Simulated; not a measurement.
# SnGeO2: from a guess to a relaxed structure, part 2 of 3

Aim: relax a trial structure of SnGeO2 and see where it ends.

DFT PBE, scalar-relativistic, plane waves, PAW. The steps go on from the part before.

**3. Rough relaxation on the coarse mesh**

Input file input.yaml:

```yaml
crystal:
  lattice:
    - [3.72005066, 0.0, 0.0]
    - [0.0, 3.72005066, 0.0]
    - [0.0, 0.0, 4.73176345]
  atoms:
    - { symbol: Sn, position: [0.0, 0.0, 0.2385] }
    - { symbol: Ge, position: [0.5, 0.5, 0.7615] }
    - { symbol: O, position: [0.0, 0.5, 0.0] }
    - { symbol: O, position: [0.5, 0.0, 0.0] }
basis:
  ecutwfc: 420
kpoints:
  mp_grid: { grid: [6, 6, 4] }
hamiltonian:
  xc: pbe
scf:
  occupations: { method: gaussian, width: 0.1 }
  lower_state_search: "off"
output:
  forces: true
  stress: true
  eigenvalues: true
relax:
  adjacent_minimum: "off"
  f_tol: 0.04
  max_steps: 70
  cell: { stress_tol: 0.4 }
```

Launch:

```sh
> dft run input.yaml --threads 1 --pin off --max-ram 2560MiB --backend cpu --events-out ev --progress --plain --runs-dir out
```

The log of the run:

```text
Warning: RAYON_NUM_THREADS=1 ignored (pool sized by the plan → 1); use --threads N
Engine: dft, x86_64-unknown-linux-gnu
Pseudopotentials: kind: paw
Pseudopotential: Sn, paw, valence charge 14, recommended cutoff 420 eV (normal), Sn.paw
Pseudopotential: Ge, paw, valence charge 14, recommended cutoff 420 eV (normal), Ge.paw
Pseudopotential: O, paw, valence charge 6, recommended cutoff 420 eV (normal), O.paw
Functional definition: PBE
  parameter kappa = 0.804
  parameter beta = 0.06672455060314922
  exchange = pbe_x(kappa = kappa, mu = beta*pi^2/3)
  correlation = pbe_c(beta = beta)
Crystal: 4 atoms, lattice volume = 65.482 Å³
Basis set: ecut = 420 eV, 1255 PW (Γ), exchange–correlation on 50×50×64 points (8 copies of the dense FFT grid, shifted against one another)
Bands: 24, of which v1, the nominal top of the filled ones, is band 20 counted from 1 (19 counted from 0)
Symmetry: 8 space group operations
Space group: P4mm (ITA 99), of the structure as read, at distance tolerance 4.0e-5 Å
k-points: 30 of 144 (time reversal used)
Non-local potential: Sn, projectors of the file, l = 0: 2, l = 1: 2, l = 2: 2, l = 3: 2
Non-local potential: Ge, projectors of the file, l = 0: 2, l = 1: 2, l = 2: 3, l = 3: 1
Non-local potential: O, projectors of the file, l = 0: 2, l = 1: 2, l = 2: 1
PAW form: soft (Blöchl's): semilocal exchange-correlation on the pseudo side does not see the compensation charge
PAW one-centre angular grid: Sn, 590 points (default); XC on 64 Gauss nodes
PAW one-centre angular grid: Ge, 590 points (default); XC on 64 Gauss nodes
PAW one-centre angular grid: O, 110 points (default); XC on 64 Gauss nodes
Initial density: superposition of atomic densities (neutral atoms: chi_scale 0, normalization atom), corrected by the library's trained network
Initial wavefunctions: pseudopotential atomic-orbital guess
Functional: x = pbe(κ = 0.804, μ = 0.2195149727645171), c = pbe(β = 0.06672455060314922)
SCF iter   1: F=—  HF=-11453.583683 eV  |F-HF|=—  |Δ(HF+E_count)|=         —  Δρ=2.40e-3  dr2=3.59e-3  ethr=1.77e-3  ⟨swp⟩=5.8  Hψ=3225  notcnv=0
preconditioner: auto → Resta (q_TF=auto, 2.513 Å⁻¹)  ε∞=3.3  [insulator: Δε(μ)=0.618 eV  Ē_g=18.992 eV  σ=0.100 eV  W_gap=1.00  n_scr=18 (ndim 8)  ℏωp=29.0 eV  f_vac=0.021  D(μ)=0.00/eV (n_scr^D=0)  ε∞_Penn≈3.3]
SCF iter   2: F=—  HF=-11453.582391 eV  |F-HF|=—  |Δ(HF+E_count)|=   1.29e-3  Δρ=1.44e-3  dr2=1.19e-3  ethr=8.96e-6  ⟨swp⟩=2.1  Hψ=1317  notcnv=0
SCF iter   3: F=—  HF=-11453.582530 eV  |F-HF|=—  |Δ(HF+E_count)|=   1.39e-4  Δρ=5.43e-4  dr2=1.25e-4  ethr=2.96e-6  ⟨swp⟩=2.0  Hψ=1318  notcnv=0
SCF iter   4: F=—  HF=-11453.582414 eV  |F-HF|=—  |Δ(HF+E_count)|=   1.16e-4  Δρ=2.03e-4  dr2=1.54e-5  ethr=3.11e-7  ⟨swp⟩=2.0  Hψ=1315  notcnv=0
SCF iter   5: F=—  HF=-11453.582350 eV  |F-HF|=—  |Δ(HF+E_count)|=   6.40e-5  Δρ=9.09e-5  dr2=4.62e-6  ethr=3.84e-8  ⟨swp⟩=2.0  Hψ=1320  notcnv=0
SCF iter   6: F=—  HF=-11453.582350 eV  |F-HF|=—  |Δ(HF+E_count)|=   2.49e-7  Δρ=3.90e-5  dr2=8.13e-7  ethr=1.16e-8  ⟨swp⟩=2.0  Hψ=1320  notcnv=0
SCF iter   7: F=-11453.582350 eV  HF=-11453.582350 eV  |F-HF|=6.87e-9  |Δ(HF+E_count)|=   2.30e-7  Δρ=1.13e-5  dr2=6.37e-8  ethr=2.50e-10  ⟨swp⟩=4.0  Hψ=3005  notcnv=0
SCF 1 converged in 7 iterations: F = -11453.582350 eV  dr2 = 6.37e-8
relax step   1: F+E_penalty+E_count = -11453.58234970 eV  Δ(F+E_penalty+E_count) = +0.000e0 eV  max|allowed force component| = 1.129e0 eV/Å  Δτ_max = 0.0000 Å  P = +0.924 GPa  Ω = 65.482 Å³  (7 SCF iters, dr2 threshold 1.00e-7 eV, accepted)
Crystal: 4 atoms, lattice volume = 69.884 Å³
Basis set: ecut = 420 eV, 1361 PW (Γ), exchange–correlation on 50×50×64 points (8 copies of the dense FFT grid, shifted against one another)
Initial density: handed on by an earlier stage of this run
Initial wavefunctions: those handed on with the density
iter 1 solved again at ethr=1.18e-4 eV; its pass at ethr=3.10e-3 eV (dr2=4.70e-2 eV) is discarded
SCF iter   1: F=—  HF=-11453.648010 eV  |F-HF|=—  |Δ(HF+E_count)|=         —  Δρ=1.09e-2  dr2=4.74e-2  ethr=1.18e-4  ⟨swp⟩=1.1  Hψ=3970  notcnv=0
preconditioner: auto → Resta (q_TF=auto, 2.486 Å⁻¹)  ε∞=3.2  [insulator: Δε(μ)=1.358 eV  Ē_g=19.059 eV  σ=0.100 eV  W_gap=1.00  n_scr=18 (ndim 8)  ℏωp=28.1 eV  f_vac=0.039  D(μ)=0.00/eV (n_scr^D=0)  ε∞_Penn≈3.2]
SCF iter   2: F=—  HF=-11453.638597 eV  |F-HF|=—  |Δ(HF+E_count)|=   9.41e-3  Δρ=5.23e-3  dr2=9.00e-3  ethr=1.18e-4  ⟨swp⟩=3.0  Hψ=1400  notcnv=0
SCF iter   3: F=—  HF=-11453.637964 eV  |F-HF|=—  |Δ(HF+E_count)|=   6.33e-4  Δρ=1.40e-3  dr2=1.10e-3  ethr=2.25e-5  ⟨swp⟩=2.1  Hψ=1230  notcnv=0
SCF iter   4: F=—  HF=-11453.637915 eV  |F-HF|=—  |Δ(HF+E_count)|=   4.86e-5  Δρ=5.15e-4  dr2=1.79e-4  ethr=2.75e-6  ⟨swp⟩=2.0  Hψ=1320  notcnv=0
SCF iter   5: F=—  HF=-11453.637920 eV  |F-HF|=—  |Δ(HF+E_count)|=   4.77e-6  Δρ=2.17e-4  dr2=3.21e-5  ethr=4.47e-7  ⟨swp⟩=2.0  Hψ=978  notcnv=0
SCF iter   6: F=—  HF=-11453.637920 eV  |F-HF|=—  |Δ(HF+E_count)|=   2.17e-7  Δρ=5.86e-5  dr2=1.98e-6  ethr=8.03e-8  ⟨swp⟩=2.0  Hψ=1320  notcnv=0
SCF iter   7: F=-11453.637922 eV  HF=-11453.637921 eV  |F-HF|=2.66e-7  |Δ(HF+E_count)|=   1.74e-6  Δρ=1.93e-5  dr2=2.63e-7  ethr=1.00e-9  ⟨swp⟩=6.4  Hψ=3368  notcnv=0
SCF 2 converged in 7 iterations: F = -11453.637922 eV  dr2 = 2.63e-7
relax step   2: F+E_penalty+E_count = -11453.63792176 eV  Δ(F+E_penalty+E_count) = -5.557e-2 eV  max|allowed force component| = 8.180e-1 eV/Å  Δτ_max = 0.1243 Å  P = -0.133 GPa  Ω = 69.884 Å³  energy of the carried Pulay correction = -1.201e-2 eV  (7 SCF iters, dr2 threshold 4.00e-7 eV, accepted)
Crystal: 4 atoms, lattice volume = 68.580 Å³
Basis set: ecut = 420 eV, 1329 PW (Γ), exchange–correlation on 50×50×64 points (8 copies of the dense FFT grid, shifted against one another)
iter 1 solved again at ethr=9.04e-5 eV; its pass at ethr=3.10e-3 eV (dr2=3.62e-2 eV) is discarded
SCF iter   1: F=—  HF=-11453.657782 eV  |F-HF|=—  |Δ(HF+E_count)|=         —  Δρ=9.08e-3  dr2=3.57e-2  ethr=9.04e-5  ⟨swp⟩=1.1  Hψ=3864  notcnv=0
preconditioner: auto → Resta (q_TF=auto, 2.494 Å⁻¹)  ε∞=3.3  [insulator: Δε(μ)=0.900 eV  Ē_g=18.749 eV  σ=0.100 eV  W_gap=1.00  n_scr=18 (ndim 8)  ℏωp=28.4 eV  f_vac=0.031  D(μ)=0.00/eV (n_scr^D=0)  ε∞_Penn≈3.3]
SCF iter   2: F=—  HF=-11453.650615 eV  |F-HF|=—  |Δ(HF+E_count)|=   7.17e-3  Δρ=4.04e-3  dr2=7.71e-3  ethr=8.92e-5  ⟨swp⟩=2.0  Hψ=1081  notcnv=0
SCF iter   3: F=—  HF=-11453.649695 eV  |F-HF|=—  |Δ(HF+E_count)|=   9.20e-4  Δρ=2.28e-3  dr2=2.63e-3  ethr=1.93e-5  ⟨swp⟩=2.0  Hψ=947  notcnv=0
SCF iter   4: F=—  HF=-11453.649346 eV  |F-HF|=—  |Δ(HF+E_count)|=   3.49e-4  Δρ=4.39e-4  dr2=1.73e-4  ethr=6.59e-6  ⟨swp⟩=2.0  Hψ=949  notcnv=0
SCF iter   5: F=—  HF=-11453.649367 eV  |F-HF|=—  |Δ(HF+E_count)|=   2.17e-5  Δρ=1.28e-4  dr2=1.25e-5  ethr=4.33e-7  ⟨swp⟩=2.9  Hψ=1310  notcnv=0
SCF iter   6: F=—  HF=-11453.649376 eV  |F-HF|=—  |Δ(HF+E_count)|=   8.49e-6  Δρ=4.95e-5  dr2=1.69e-6  ethr=3.12e-8  ⟨swp⟩=2.0  Hψ=1316  notcnv=0
SCF iter   7: F=-11453.649377 eV  HF=-11453.649377 eV  |F-HF|=3.51e-7  |Δ(HF+E_count)|=   9.05e-7  Δρ=1.85e-5  dr2=2.73e-7  ethr=1.00e-9  ⟨swp⟩=6.2  Hψ=3326  notcnv=0
SCF 3 converged in 7 iterations: F = -11453.649377 eV  dr2 = 2.73e-7
relax step   3: F+E_penalty+E_count = -11453.64937717 eV  Δ(F+E_penalty+E_count) = -1.146e-2 eV  max|allowed force component| = 8.110e-1 eV/Å  Δτ_max = 0.1135 Å  P = -3.393 GPa  Ω = 68.580 Å³  energy of the carried Pulay correction = -8.534e-3 eV  (7 SCF iters, dr2 threshold 4.00e-7 eV, accepted)
Crystal: 4 atoms, lattice volume = 66.253 Å³
Basis set: ecut = 420 eV, 1271 PW (Γ), exchange–correlation on 50×50×64 points (8 copies of the dense FFT grid, shifted against one another)
iter 1 solved again at ethr=3.16e-5 eV; its pass at ethr=3.10e-3 eV (dr2=1.26e-2 eV) is discarded
SCF iter   1: F=—  HF=-11453.691353 eV  |F-HF|=—  |Δ(HF+E_count)|=         —  Δρ=4.08e-3  dr2=1.24e-2  ethr=3.16e-5  ⟨swp⟩=1.0  Hψ=3754  notcnv=0
preconditioner: auto → Resta (q_TF=auto, 2.508 Å⁻¹)  ε∞=3.3  [insulator: Δε(μ)=0.920 eV  Ē_g=19.082 eV  σ=0.100 eV  W_gap=1.00  n_scr=18 (ndim 8)  ℏωp=28.9 eV  f_vac=0.022  D(μ)=0.00/eV (n_scr^D=0)  ε∞_Penn≈3.3]
SCF iter   2: F=—  HF=-11453.688375 eV  |F-HF|=—  |Δ(HF+E_count)|=   2.98e-3  Δρ=1.78e-3  dr2=4.11e-3  ethr=3.09e-5  ⟨swp⟩=2.5  Hψ=973  notcnv=0
SCF iter   3: F=—  HF=-11453.687619 eV  |F-HF|=—  |Δ(HF+E_count)|=   7.56e-4  Δρ=1.59e-3  dr2=1.38e-3  ethr=1.03e-5  ⟨swp⟩=2.1  Hψ=932  notcnv=0
SCF iter   4: F=—  HF=-11453.687361 eV  |F-HF|=—  |Δ(HF+E_count)|=   2.58e-4  Δρ=2.82e-4  dr2=4.44e-5  ethr=3.45e-6  ⟨swp⟩=2.0  Hψ=1011  notcnv=0
SCF iter   5: F=—  HF=-11453.687393 eV  |F-HF|=—  |Δ(HF+E_count)|=   3.24e-5  Δρ=9.14e-5  dr2=5.35e-6  ethr=1.11e-7  ⟨swp⟩=2.0  Hψ=1313  notcnv=0
SCF iter   6: F=—  HF=-11453.687395 eV  |F-HF|=—  |Δ(HF+E_count)|=   1.99e-6  Δρ=3.02e-5  dr2=5.64e-7  ethr=1.34e-8  ⟨swp⟩=2.0  Hψ=1313  notcnv=0
SCF iter   7: F=-11453.687396 eV  HF=-11453.687396 eV  |F-HF|=1.12e-7  |Δ(HF+E_count)|=   9.69e-7  Δρ=1.03e-5  dr2=6.26e-8  ethr=1.00e-9  ⟨swp⟩=5.9  Hψ=2942  notcnv=0
SCF 4 converged in 7 iterations: F = -11453.687396 eV  dr2 = 6.26e-8
relax step   4: F+E_penalty+E_count = -11453.68739623 eV  Δ(F+E_penalty+E_count) = -3.802e-2 eV  max|allowed force component| = 2.044e-1 eV/Å  Δτ_max = 0.0255 Å  P = +1.067 GPa  Ω = 66.253 Å³  energy of the carried Pulay correction = -2.163e-3 eV  (7 SCF iters, dr2 threshold 4.00e-7 eV, accepted)
Crystal: 4 atoms, lattice volume = 67.208 Å³
Basis set: ecut = 420 eV, 1297 PW (Γ), exchange–correlation on 50×50×64 points (8 copies of the dense FFT grid, shifted against one another)
iter 1 solved again at ethr=3.00e-6 eV; its pass at ethr=3.10e-3 eV (dr2=1.20e-3 eV) is discarded
SCF iter   1: F=—  HF=-11453.688885 eV  |F-HF|=—  |Δ(HF+E_count)|=         —  Δρ=1.14e-3  dr2=1.26e-3  ethr=3.00e-6  ⟨swp⟩=1.9  Hψ=4008  notcnv=0
preconditioner: auto → Resta (q_TF=auto, 2.502 Å⁻¹)  ε∞=3.3  [insulator: Δε(μ)=0.984 eV  Ē_g=19.017 eV  σ=0.100 eV  W_gap=1.00  n_scr=18 (ndim 8)  ℏωp=28.6 eV  f_vac=0.030  D(μ)=0.00/eV (n_scr^D=0)  ε∞_Penn≈3.3]
SCF iter   2: F=—  HF=-11453.688622 eV  |F-HF|=—  |Δ(HF+E_count)|=   2.63e-4  Δρ=5.69e-4  dr2=2.92e-4  ethr=3.00e-6  ⟨swp⟩=2.6  Hψ=1150  notcnv=0
SCF iter   3: F=—  HF=-11453.688560 eV  |F-HF|=—  |Δ(HF+E_count)|=   6.18e-5  Δρ=2.30e-4  dr2=3.70e-5  ethr=7.29e-7  ⟨swp⟩=2.9  Hψ=1324  notcnv=0
SCF iter   4: F=—  HF=-11453.688557 eV  |F-HF|=—  |Δ(HF+E_count)|=   3.81e-6  Δρ=1.04e-4  dr2=6.62e-6  ethr=9.26e-8  ⟨swp⟩=2.0  Hψ=1320  notcnv=0
SCF iter   5: F=—  HF=-11453.688557 eV  |F-HF|=—  |Δ(HF+E_count)|=   7.35e-7  Δρ=2.93e-5  dr2=5.18e-7  ethr=1.65e-8  ⟨swp⟩=2.0  Hψ=962  notcnv=0
SCF iter   6: F=-11453.688558 eV  HF=-11453.688558 eV  |F-HF|=4.06e-8  |Δ(HF+E_count)|=   3.20e-7  Δρ=8.35e-6  dr2=4.41e-8  ethr=1.00e-9  ⟨swp⟩=5.6  Hψ=2925  notcnv=0
SCF 5 converged in 6 iterations: F = -11453.688558 eV  dr2 = 4.41e-8
relax step   5: F+E_penalty+E_count = -11453.68855763 eV  Δ(F+E_penalty+E_count) = -1.161e-3 eV  max|allowed force component| = 2.002e-2 eV/Å  Δτ_max = 0.0123 Å  P = +0.225 GPa  Ω = 67.208 Å³  energy of the carried Pulay correction = -4.804e-3 eV  (6 SCF iters, dr2 threshold 4.00e-7 eV, accepted)
Crystal: 4 atoms, lattice volume = 67.329 Å³
iter 1 solved again at ethr=2.16e-7 eV; its pass at ethr=3.10e-3 eV (dr2=8.65e-5 eV) is discarded
SCF iter   1: F=—  HF=-11453.688817 eV  |F-HF|=—  |Δ(HF+E_count)|=         —  Δρ=4.22e-4  dr2=8.79e-5  ethr=2.16e-7  ⟨swp⟩=3.0  Hψ=3947  notcnv=0
preconditioner: auto → Resta (q_TF=auto, 2.501 Å⁻¹)  ε∞=3.3  [insulator: Δε(μ)=1.000 eV  Ē_g=19.002 eV  σ=0.100 eV  W_gap=1.00  n_scr=18 (ndim 8)  ℏωp=28.6 eV  f_vac=0.031  D(μ)=0.00/eV (n_scr^D=0)  ε∞_Penn≈3.3]
SCF iter   2: F=—  HF=-11453.688787 eV  |F-HF|=—  |Δ(HF+E_count)|=   3.09e-5  Δρ=1.94e-4  dr2=2.27e-5  ethr=2.16e-7  ⟨swp⟩=2.2  Hψ=1172  notcnv=0
SCF iter   3: F=—  HF=-11453.688786 eV  |F-HF|=—  |Δ(HF+E_count)|=   4.37e-7  Δρ=9.69e-5  dr2=5.53e-6  ethr=5.67e-8  ⟨swp⟩=2.9  Hψ=1278  notcnv=0
SCF iter   4: F=—  HF=-11453.688786 eV  |F-HF|=—  |Δ(HF+E_count)|=   5.68e-7  Δρ=2.87e-5  dr2=5.67e-7  ethr=1.38e-8  ⟨swp⟩=2.0  Hψ=993  notcnv=0
SCF iter   5: F=-11453.688786 eV  HF=-11453.688786 eV  |F-HF|=1.97e-8  |Δ(HF+E_count)|=   2.91e-7  Δρ=7.57e-6  dr2=4.21e-8  ethr=1.00e-9  ⟨swp⟩=5.5  Hψ=2768  notcnv=0
SCF 6 converged in 5 iterations: F = -11453.688786 eV  dr2 = 4.21e-8
relax step   6: F+E_penalty+E_count = -11453.68878584 eV  Δ(F+E_penalty+E_count) = -2.282e-4 eV  max|allowed force component| = 5.453e-3 eV/Å  Δτ_max = 0.0011 Å  P = +0.018 GPa  Ω = 67.329 Å³  energy of the carried Pulay correction = -5.137e-3 eV  (5 SCF iters, dr2 threshold 4.00e-7 eV, accepted)
Basis set: ecut = 420 eV, 1297 PW (Γ), exchange–correlation on 54×54×72 points (8 copies of the dense FFT grid, shifted against one another)
Initial wavefunctions: pseudopotential atomic-orbital guess (no wavefunctions were taken with the density)
iter 1 solved again at ethr=2.16e-7 eV; its pass at ethr=3.10e-3 eV (dr2=8.62e-5 eV) is discarded
SCF iter   1: F=—  HF=-11453.689697 eV  |F-HF|=—  |Δ(HF+E_count)|=         —  Δρ=6.78e-4  dr2=1.28e-5  ethr=2.16e-7  ⟨swp⟩=2.2  Hψ=4743  notcnv=0
preconditioner: auto → Resta (q_TF=auto, 2.501 Å⁻¹)  ε∞=3.3  [insulator: Δε(μ)=1.001 eV  Ē_g=19.003 eV  σ=0.100 eV  W_gap=1.00  n_scr=18 (ndim 8)  ℏωp=28.6 eV  f_vac=0.028  D(μ)=0.00/eV (n_scr^D=0)  ε∞_Penn≈3.3]
SCF iter   2: F=—  HF=-11453.693272 eV  |F-HF|=—  |Δ(HF+E_count)|=   3.57e-3  Δρ=3.43e-4  dr2=5.04e-6  ethr=3.19e-8  ⟨swp⟩=2.0  Hψ=1017  notcnv=0
SCF iter   3: F=—  HF=-11453.694208 eV  |F-HF|=—  |Δ(HF+E_count)|=   9.36e-4  Δρ=1.61e-4  dr2=6.18e-7  ethr=1.26e-8  ⟨swp⟩=2.0  Hψ=945  notcnv=0
SCF iter   4: F=—  HF=-11453.694469 eV  |F-HF|=—  |Δ(HF+E_count)|=   2.62e-4  Δρ=6.73e-6  dr2=2.22e-8  ethr=1.54e-9  ⟨swp⟩=2.0  Hψ=958  notcnv=0
SCF iter   5: F=—  HF=-11453.694469 eV  |F-HF|=—  |Δ(HF+E_count)|=   5.16e-8  Δρ=2.45e-6  dr2=5.11e-9  ethr=5.54e-11  ⟨swp⟩=2.0  Hψ=1320  notcnv=0
SCF iter   6: F=-11453.694469 eV  HF=-11453.694469 eV  |F-HF|=1.06e-9  |Δ(HF+E_count)|=   4.41e-9  Δρ=1.45e-6  dr2=1.85e-9  ethr=6.40e-12  ⟨swp⟩=4.3  Hψ=2296  notcnv=0
SCF 7 converged in 6 iterations: F = -11453.694469 eV  dr2 = 1.85e-9
relax step   7: F+E_penalty+E_count = -11453.69446926 eV  Δ(F+E_penalty+E_count) = -5.683e-3 eV  max|allowed force component| = 4.856e-3 eV/Å  Δτ_max = 0.0000 Å  P = +0.145 GPa  Ω = 67.329 Å³  stress off target by 1.67e-1 GPa  SCF on the basis re-selected at this cell (its energy is not comparable with the rows above)  (6 SCF iters)
basis re-selected at this cell: Δ(F+E_penalty+E_count) = -5.683e-3 eV, ΔP = +0.127 GPa vs the last step (what re-selecting the basis moved, of the pressure what is left beyond the Pulay correction that the steps carried, after the strain that the cell walked since its last selection, with what the two solves' SCF thresholds leave and, on support functions, any second-order correction that the steps lacked; it is no measure of the basis error at this ecutwfc). The dense FFT grid was sized anew with the basis: this SCF ran on 27×27×36 points, the steps before it on 25×25×32, so part of this shift can come from that change (see relax.cell in the input reference). This SCF's stress stands 1.67e-1 GPa from its target on what of the cell is left free (relax.cell.stress_tol is 4.00e-1 GPa) and its largest allowed force component is 4.86e-3 eV/Å (relax.f_tol is 4.00e-2 eV/Å): within both
SCF converged after 6 iterations
Free energy (F): -11453.694469 eV
Harris-Foulkes:  -11453.694469 eV  (|F-HF|=1.06e-9)
Internal energy: -11453.694469 eV  (E = F + TS)
E sigma→0 (E₀):  -11453.694469 eV
Fermi energy:    8.782394 eV
--- Per-component energies (eV) ---
  E_band       = -266.861526
  E_kinetic    = 645.634714
  E_local      = -4263.407248  (includes V_loc(G=0)·N_el)
  E_nonlocal   = 479.312546
  E_hartree    = 1975.709154
  E_xc         = -604.959076
  E_vxc        = -347.726888  (∫ρ·V_xc dr)
  E_paw        = -6468.381180  (= ΣΔE_a)
  E_vpaw       = -732.099850  (= ΣTr[D̂ρ^β])
  E_aug_tail   = 0.004939  (compensation charges beyond the density's cutoff)
  E_ewald      = -3217.608318
  E_smearing   = -0.000000  (= −TS)
  E_closure    = 0.000000  (closes the sum)
  Σ components = -11453.694469   (vs F -11453.694469, Δ=0.00e0)
--- Forces (eV/Å), atoms counted from 1 ---
  atom   1  Sn     0.00000000     0.00000000    -0.00423255
  atom   2  Ge     0.00000000     0.00000000    -0.00485466
  atom   3  O      0.00000000    -0.00000000     0.00454559
  atom   4  O     -0.00000000     0.00000000     0.00454559
  max |Σ_I F_I| component: 3.98e-6 eV/Å
--- Stress (GPa, compression-positive) ---
        0.167242       0.000000       0.000000
        0.000000       0.167242      -0.000000
        0.000000      -0.000000       0.100301
  P = ⅓ Tr σ = 0.1449 GPa (1.449 kbar)
--- Band table (eV; the first three rows and the last of 30) ---
  k-point 0: bands = ["-16.2301", "-16.1597", "-16.1456", "-16.1456", "-16.1303", "-12.9625", "-12.6833", "-12.6632", "-12.6632", "-12.6383", "-11.5213", "-8.8788", "0.7351", "2.2274", "2.3222", "2.3222", "5.3791", "5.7172", "5.7172", "8.0951", "10.7874", "12.8933", "13.7838", "13.7838"]
  k-point 1: bands = ["-16.2300", "-16.1597", "-16.1456", "-16.1456", "-16.1301", "-12.9619", "-12.6833", "-12.6640", "-12.6640", "-12.6379", "-11.5056", "-8.8795", "-0.0713", "2.3636", "2.3636", "3.5803", "5.3430", "5.7106", "5.7106", "7.7519", "10.1751", "12.5245", "12.5245", "12.8687"]
  k-point 2: bands = ["-16.2298", "-16.1597", "-16.1456", "-16.1456", "-16.1299", "-12.9614", "-12.6833", "-12.6648", "-12.6648", "-12.6376", "-11.4897", "-8.8803", "-0.5260", "2.4060", "2.4060", "5.0103", "5.3079", "5.7034", "5.7034", "6.8317", "9.9115", "11.9662", "11.9662", "12.5117"]
  k-point 29: bands = ["-16.1726", "-16.1726", "-16.1683", "-16.1680", "-16.1180", "-12.8796", "-12.8796", "-12.7246", "-12.6794", "-12.5932", "-9.8194", "-9.8194", "-1.2009", "0.0025", "3.3113", "3.3113", "5.8399", "6.2158", "6.3216", "6.5697", "11.5875", "11.5875", "12.7833", "12.7833"]
--- Relaxed structure (6 steps of the walk, 6 accepted, 1 SCFs on fresh bases) ---
  F+E_penalty+E_count = -11453.69446926 eV   max|allowed force component| = 4.856e-3 eV/Å   (the final SCF, on the basis selected at the relaxed cell)
  cell:  # Å, volume = 67.3295 Å³
    - [3.745227630094437, -7.110100726197369e-34, 5.688080580957895e-33]
    - [-7.110100726197369e-34, 3.745227630094437, 0.0]
    - [7.235022921336059e-33, 0.0, 4.80008442698273]
  atoms:
    - { symbol: Sn, position: [-1.5272623561374687e-33, 1.6472184286297693e-83, 0.2410897624865527] }
    - { symbol: Ge, position: [0.5, 0.5, 0.7825181731354078] }
    - { symbol: O, position: [-1.8120061852478445e-34, 0.5, -0.011803967810980266] }
    - { symbol: O, position: [0.5, -1.0691058840368783e-50, -0.011803967810980266] }
```

Wall time 21 s (1 thread of Intel Xeon 6975P-C (Granite Rapids), shared host); peak memory 0.43 GiB.

The steps of the relaxation:

```
step  E - E(step 1) (eV/cell)  largest force component (eV/Å)  pressure (GPa)  volume (Å³)
   1                   0.0000                          1.1291            0.92        65.48
   2                  -0.0556                          0.8180           -0.13        69.88
   3                  -0.0670                          0.8110           -3.39        68.58
   4                  -0.1050                          0.2044            1.07        66.25
   5                  -0.1062                          0.0200            0.22        67.21
   6                  -0.1064                          0.0055            0.02        67.33
   7                  -0.1121                          0.0049            0.14        67.33
```

Step 1 is the start. Step 7 repeats the geometry before it on a plane-wave basis chosen anew for that cell, so its energy need not be comparable with the rows above.

|  | before | after | change |
| --- | --- | --- | --- |
| a (Å) | 3.720 | 3.745 | +0.7 % |
| b (Å) | 3.720 | 3.745 | +0.7 % |
| c (Å) | 4.732 | 4.800 | +1.4 % |
| volume (Å³/atom) | 16.37 | 16.83 | +2.8 % |
| shortest distance (Å) | 2.176 | 2.117 | -2.7 % |
| space group (0.01 Å) | P4mm | P4mm | same |

Forces and stress were held to the start's 8 operations: a distortion of lower symmetry was not tested.

(Continued in part 3 of 3.)
